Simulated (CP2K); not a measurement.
# GFN1-xTB run of BSiNH5Cl (SMILES B[SiH](N)Cl)

What is the vertical electron affinity of BSiNH5Cl at GFN1-xTB? 

The calculation is run with CP2K 2026.2.

### Step 1. The system as given

BSiNH5Cl has 9 atoms, charge 0, and is taken as a singlet. As SMILES, `B[SiH](N)Cl`. The coordinates come from a GFN2-xTB relaxation. This is one conformer, not always the lowest.

Bond lengths: B1–Si2 1.953 Å, Si2–N3 1.726 Å, Si2–Cl4 2.082 Å, B1–H5 1.168 Å, B1–H6 1.169 Å, Si2–H7 1.468 Å, N3–H8 1.007 Å, N3–H9 1.007 Å. Some angles: B1–Si2–N3 112.1°, B1–Si2–Cl4 105.7°, N3–Si2–Cl4 111.6°, B1–Si2–H7 122.5°, N3–Si2–H7 101.8°, Cl4–Si2–H7 102.8°, Si2–B1–H5 121.0°, Si2–B1–H6 122.2°, Si2–N3–H8 120.4°, Si2–N3–H9 120.3°.

### Step 2. The energy at GFN1-xTB

calc.inp reads:

```
&GLOBAL
    PROJECT calc
    RUN_TYPE ENERGY
    PRINT_LEVEL MEDIUM
&END

&FORCE_EVAL
    METHOD QS
    &DFT
        &QS
            METHOD XTB
            EPS_DEFAULT 1.0E-10
            &XTB
                GFN_TYPE 1
                CHECK_ATOMIC_CHARGES F
            &END
        &END
        &POISSON
            PERIODIC NONE
            POISSON_SOLVER ANALYTIC
        &END
        &SCF
            SCF_GUESS ATOMIC
            EPS_SCF 1.0E-07
            MAX_SCF 100
            ADDED_MOS 2
            &DIAGONALIZATION
                ALGORITHM STANDARD
            &END
            &MIXING
                METHOD BROYDEN_MIXING
                ALPHA 0.3
                NBUFFER 8
            &END
        &END
        &PRINT
            &MOMENTS
                PERIODIC F
                REFERENCE COM
                MAX_MOMENT 1
            &END
            &MO ON
                ENERGIES T
                OCCUPATION_NUMBERS T
                NDIGITS 6
                &EACH
                    QS_SCF 0
                &END
                ADD_LAST NUMERIC
            &END
            &HIRSHFELD OFF
            &END
        &END
    &END
    &SUBSYS
        &CELL
            ABC 13.2 13.8 13.5
            PERIODIC NONE
        &END
        &COORD
            B     -0.646030     1.394960    -0.618280
            Si     0.354780    -0.265110    -0.380440
            N      0.480530    -0.714000     1.281490
            Cl    -0.666530    -1.702960    -1.487320
            H     -0.456670     2.084970    -1.541970
            H     -1.482200     1.729470     0.126840
            H      1.739580    -0.423900    -0.840090
            H      0.961750    -1.558540     1.546510
            H     -0.285210    -0.544880     1.913260
        &END
        &TOPOLOGY
            &CENTER_COORDINATES
            &END
        &END
    &END
&END
```

Launch:

```console
$ OMP_NUM_THREADS=1 cp2k.psmp calc.inp > calc.out
```

The program printed, shortened:

```text
CP2K| version string:                                       CP2K version 2026.2
[...]
 GLOBAL| Method name                                                        CP2K
[...]
 GLOBAL| Run type                                                         ENERGY
[...]
                             - Atoms:                                          9
[...]
                             - Spherical basis functions:                     36
[...]
 Number of electrons:                                                         24
[...]
     1 NoMix/Diag. 0.30E+00    0.0     0.42872045       -13.4280001781 -1.34E+01
[...]
    65 Broy./Diag. 0.30E+00    0.0     0.00000003       -13.4640172852 -8.35E-08
  *** SCF run converged in    65 steps ***
[...]
 TB_DIPOLE| Moment [Debye]          0.06128767       0.45136237       1.29587460
 TB_DIPOLE| Derivative [a.u.]       0.00000000       0.00000000       0.00000000
[...]
 ENERGY| Total FORCE_EVAL ( QS ) energy [hartree]            -13.464017285152272
[...]
```

Wall time 0.42 s (1 thread of Arm Neoverse V1, shared host).

### Step 3. The doublet anion at the same level

run.inp reads:

```
&FORCE_EVAL
   METHOD QUICKSTEP
   &DFT
      CHARGE -1
      MULTIPLICITY 2
      SPIN_POLARIZED T
      &QS
         METHOD XTB
         EPS_DEFAULT 1.0E-10
         &XTB
            GFN_TYPE 1
            CHECK_ATOMIC_CHARGES F
         &END
      &END
      &POISSON
         PERIODIC NONE
         POISSON_SOLVER ANALYTIC
      &END
      &SCF
         SCF_GUESS ATOMIC
         EPS_SCF 1.0E-07
         MAX_SCF 30
         &OT ON
            MINIMIZER CG
            PRECONDITIONER FULL_ALL
         &END
         &OUTER_SCF
            EPS_SCF 1.0E-07
            MAX_SCF 8
         &END
      &END
      &PRINT
         &MOMENTS
            PERIODIC F
            REFERENCE COM
            MAX_MOMENT 1
         &END
         &MO_CUBES
            NLUMO 5
            NHOMO -1
            WRITE_CUBE F
         &END
         &HIRSHFELD OFF
         &END
      &END
   &END
   &SUBSYS
      &CELL
         ABC [angstrom] 13.2 13.8 13.5
         PERIODIC NONE
      &END
      &COORD
         B     -0.646030     1.394960    -0.618280
         Si     0.354780    -0.265110    -0.380440
         N      0.480530    -0.714000     1.281490
         Cl    -0.666530    -1.702960    -1.487320
         H     -0.456670     2.084970    -1.541970
         H     -1.482200     1.729470     0.126840
         H      1.739580    -0.423900    -0.840090
         H      0.961750    -1.558540     1.546510
         H     -0.285210    -0.544880     1.913260
      &END
      &TOPOLOGY
         &CENTER_COORDINATES
         &END
      &END
   &END
&END

&GLOBAL
   PROJECT_NAME run
   RUN_TYPE ENERGY
   PRINT_LEVEL MEDIUM
&END
```

Launch:

```console
$ OMP_NUM_THREADS=1 cp2k.psmp -i run.inp -o run.out
```

The program printed, shortened:

```text
CP2K| version string:                                       CP2K version 2026.2
[...]
 GLOBAL| Method name                                                        CP2K
[...]
 GLOBAL| Run type                                                         ENERGY
[...]
                             - Atoms:                                          9
[...]
                             - Spherical basis functions:                     36
[...]
 Number of electrons:                                                         13
[...]
     1 OT CG       0.15E+00    0.0     0.01806716       -13.6154269632 -1.36E+01
[...]
    11 OT CG       0.26E+00    0.0     0.00000005       -13.6563664235 -1.66E-12
  *** SCF run converged in    11 steps ***
[...]
 TB_DIPOLE| Moment [Debye]          0.89046382      -4.33859789       1.26858427
 TB_DIPOLE| Derivative [a.u.]       0.00000000       0.00000000       0.00000000
[...]
 ENERGY| Total FORCE_EVAL ( QS ) energy [hartree]            -13.656366423471614
[...]
```

It took 0.6 s on 1 thread of Arm Neoverse V1, shared host.

### Step 4. Summary of results

Level: GFN1-xTB.

| quantity | value |
| --- | --- |
| singlet BSiNH5Cl: total energy | -13.46402 Eh |
| singlet BSiNH5Cl: dipole moment (from atomic charges alone) | 1.37 D |
| singlet BSiNH5Cl: HOMO energy | -11.25 eV |
| singlet BSiNH5Cl: LUMO energy | -8.50 eV |
| singlet BSiNH5Cl: HOMO–LUMO gap | 2.75 eV |
| singlet BSiNH5Cl: dispersion energy | -8.08 kJ/mol |
| doublet anion: total energy | -13.65637 Eh |
| doublet anion: HOMO energy (highest over α and β) | -2.16 eV |
| doublet anion: dispersion energy | -8.08 kJ/mol |
| vertical electron affinity (to the doublet anion) | 5.234 eV |

At fixed nuclei the extra electron is bound by 5.23 eV (121 kcal/mol). A minimal valence basis can't be trusted even for the sign of an electron affinity. No empirical shift is applied, and without it xTB methods put this difference several eV too high. The dipole (singlet BSiNH5Cl) comes from point charges on the atoms alone, without atomic dipoles, so it is partial.
